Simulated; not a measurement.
# ClF2Sc: ladder of methods at one geometry, by script

How do the methods compare on ClF2Sc, in result and in cost? Wanted for ClF2Sc: a ladder of methods at one geometry. SMILES: [F][Sc]([F])[Cl].

All numbers are computed with an electronic-structure code through its Python package. The levels of theory stand in the script.

## Step 1: The system

Bond lengths: F1–Sc2 2.416 Å, Sc2–F3 2.043 Å, Sc2–Cl4 2.788 Å. Angles: F1–Sc2–F3 106.7°, F1–Sc2–Cl4 128.6°, F3–Sc2–Cl4 112.5°.

No structure file is read: the coordinates are typed or built in the script.

## Step 2: Script

Input file clf2sc_methods.py:

```python
"""One geometry of ClF2Sc, method by method."""

from dataclasses import dataclass
from pathlib import Path

import dft as az
import numpy as np


@dataclass(frozen=True)
class Settings:
    basis_set: str = "def2-SVP"


opts = Settings()

geometry_ang = [
    ("F", (1.7018, 0.3411, 1.6954)),
    ("Sc", (-0.2088, -0.0869, 0.28)),
    ("F", (0.0445, -1.958, -0.4993)),
    ("Cl", (-1.4819, 1.6435, -1.4963)),
]
geometry = az.Crystal.molecule()
for symbol, xyz in geometry_ang:
    geometry = geometry.atom(symbol, xyz)

job = geometry.calculation().basis(gaussian=opts.basis_set)

print("functional    E (Ha)        dipole (D)   HOMO (eV)  LUMO (eV)")
for name in ["r2scan", "lda", "revpbe", "cam_b3lyp", "b3lyp"]:
    rep = job.functional(name).forces().orbitals().run(threads=1, pin="off", runs_dir="runs").report
    lines = Path(rep["orbitals_path"]).read_text().splitlines()
    field_of = lambda key: [line.split("=")[1].strip() for line in lines if line.startswith(key)]
    orbitals = [(27.211386 * float(e), s, float(n)) for e, s, n in zip(field_of("Ene="), field_of("Spin="), field_of("Occup="))]
    homo = max(e for e, _, n in orbitals if n > 0.5)
    lumo = min(e for e, _, n in orbitals if n < 0.5)
    dipole = 4.803205 * np.linalg.norm(rep["charge_distribution"]["dipole_moment_e_ang"])
    print(f"{name:10s} {rep['free_energy_ev'] / 27.211386246:14.6f} {dipole:9.3f} {homo:11.3f} {lumo:10.3f}")
```

## Step 3: What the engine is handed

The package turns the script's settings into the engine's input (first run):

```yaml
crystal:
  periodic: [false, false, false]
  atoms:
    - { symbol: F, position_ang: [1.7018, 0.3411, 1.6954] }
    - { symbol: Sc, position_ang: [-0.2088, -0.0869, 0.28] }
    - { symbol: F, position_ang: [0.0445, -1.958, -0.4993] }
    - { symbol: Cl, position_ang: [-1.4819, 1.6435, -1.4963] }
basis:
  gaussian:
    orbitals: def2-SVP
hamiltonian:
  xc: r2scan
output:
  orbitals: {}
  forces: true
```

## Step 4: The run

Run with:

```sh
python clf2sc_methods.py
```

The program printed:

```text
functional    E (Ha)        dipole (D)   HOMO (eV)  LUMO (eV)
r2scan       -1420.173588     3.704      -7.429     -5.337
lda          -1415.603806     3.402      -7.156     -5.433
revpbe       -1420.072398     3.469      -6.941     -5.215
cam_b3lyp    -1420.288915     3.842      -9.757     -3.898
b3lyp        -1420.335623     3.709      -8.153     -5.032
```

Wall time 16 s (1 thread of Arm Neoverse V2, shared host); peak memory 0.24 GiB.

## Step 5: What changed from run to run

The engine's inputs for some of the other runs:

Run 2, against run 1:

```diff
@@ -12 +12 @@
-  xc: r2scan
+  xc: lda
```

Run 3, against run 1:

```diff
@@ -12 +12 @@
-  xc: r2scan
+  xc: revpbe
```

Run 5, against run 1:

```diff
@@ -12 +12 @@
-  xc: r2scan
+  xc: b3lyp
```

Lines on the test bed's own set-up are left out of the output.

## Step 6: The engine's runs

The 5 runs, in the order started:

| run | functional | energy (eV) | SCF cycles | CPU time (s) |
| --- | --- | --- | --- | --- |
| 1 | r2scan | -38644.8920 | 13 | 5.2 |
| 2 | lda | -38520.5419 | 13 | 1.3 |
| 3 | revpbe | -38642.1385 | 13 | 2.4 |
| 4 | cam_b3lyp | -38648.0302 | 22 | 3.4 |
| 5 | b3lyp | -38649.3012 | 22 | 2.9 |

Totals hang on method, basis and potentials, so only like runs compare.

The fields below are those of run 1.

## Step 7: The molecule's orbitals and density

The fields below are evaluated on a grid from the run's orbitals.

Frontier orbitals at r2SCAN/def2-SVP, with the share of their density that lies nearest to each atom:

| orbital | energy (eV) | lies on |
| --- | --- | --- |
| HOMO-1 | -7.53 | Cl4 93 % |
| HOMO | -7.43 | Cl4 93 % |
| LUMO | -5.34 | Sc2 95 % |

ELF in a plane through or near 3 of the atoms.

Ten even steps from '0' (0.00) to '9' (0.88):
```
0000000000000000000000000000
0000000000000000000000000000
0000000000000000000000000000
0000000000134421000000000000
0000000002489863000000000000
0000000003796886100000000000
0000000004796986100000000000
0000000002467531001333210000
0000000000002331025777652000
0000000010018996157999974100
0000003565328996179542996200
0000026898723542289394796200
0000038938850000489856985100
0000027989862000477999874000
0000003576520000024566531000
0000000122100000000122100000
0000000000000000000000000000
0000000000000000000000000000
0000000000000000000000000000
0000000000000000000000000000
```
The map spans 10.4 Å across and 9.1 Å up, centred on the molecule. Atoms in the plane (x, y in Å): F1 (-2.0, -1.3), F3 (-0.5, 1.9), Cl4 (2.6, -0.6).

log10 of the density (e/Å³) in the same plane.

Values, 10 rows by 14 columns:
```
-4.0 -4.0 -4.0 -4.0 -4.0 -4.0 -4.0 -4.0 -4.0 -4.0 -4.0 -4.0 -4.0 -4.0
-4.0 -4.0 -4.0 -4.0 -4.0 -2.7 -2.0 -2.5 -3.8 -4.0 -4.0 -4.0 -4.0 -4.0
-4.0 -4.0 -4.0 -4.0 -2.6 -0.9  0.1 -0.6 -2.0 -3.6 -4.0 -4.0 -4.0 -4.0
-4.0 -4.0 -4.0 -3.9 -2.1 -0.5  0.9 -0.1 -1.5 -2.3 -2.5 -2.8 -3.7 -4.0
-4.0 -4.0 -4.0 -3.2 -2.2 -1.3 -0.3 -0.2 -1.2 -1.1 -0.9 -1.1 -2.0 -3.4
-4.0 -4.0 -2.8 -1.3 -0.6 -0.8  0.2  0.4 -0.7 -0.2  1.2  0.0 -1.1 -2.5
-4.0 -4.0 -2.0 -0.2  1.4  0.2 -1.1 -1.2 -1.1 -0.3  0.4 -0.1 -1.2 -2.6
-4.0 -4.0 -2.7 -1.1 -0.4 -0.9 -2.0 -2.4 -2.1 -1.6 -1.2 -1.4 -2.3 -3.7
-4.0 -4.0 -4.0 -3.2 -2.6 -3.0 -3.5 -3.6 -3.7 -3.4 -3.0 -3.3 -4.0 -4.0
-4.0 -4.0 -4.0 -4.0 -4.0 -4.0 -4.0 -4.0 -4.0 -4.0 -4.0 -4.0 -4.0 -4.0
```
The map spans 10.4 Å across and 9.1 Å up, centred on the molecule. Atoms in the plane (x, y in Å): F1 (-2.0, -1.3), F3 (-0.5, 1.9), Cl4 (2.6, -0.6).

On the surface of density 0.002 e/bohr³ the electrostatic potential runs from -1.69 V near F1 to 9.15 V near Sc2.

## Step 8: Summary of results

| quantity | value |
| --- | --- |
| runs compared | 5 |
| HOMO-LUMO gap of the mean field (r2SCAN/def2-SVP) | 2.09 eV |

**Reading.** All 5 runs converged (13 to 22 cycles). Caveats:
- The geometry is a force-field or estimated start, not a minimum of this method, and the basis set is short of its limit. A lower total doesn't mark the better method: functionals have no common bound, and MP2 and coupled cluster aren't variational.
- b3lyp holds the VWN-RPA fit, as in Gaussian; the form of ORCA and Turbomole is b3lyp5.
- Levels such as HOMO and LUMO are orbital energies: with these approximate functionals they aren't the ionisation energy and electron affinity, and their gap isn't the fundamental gap.
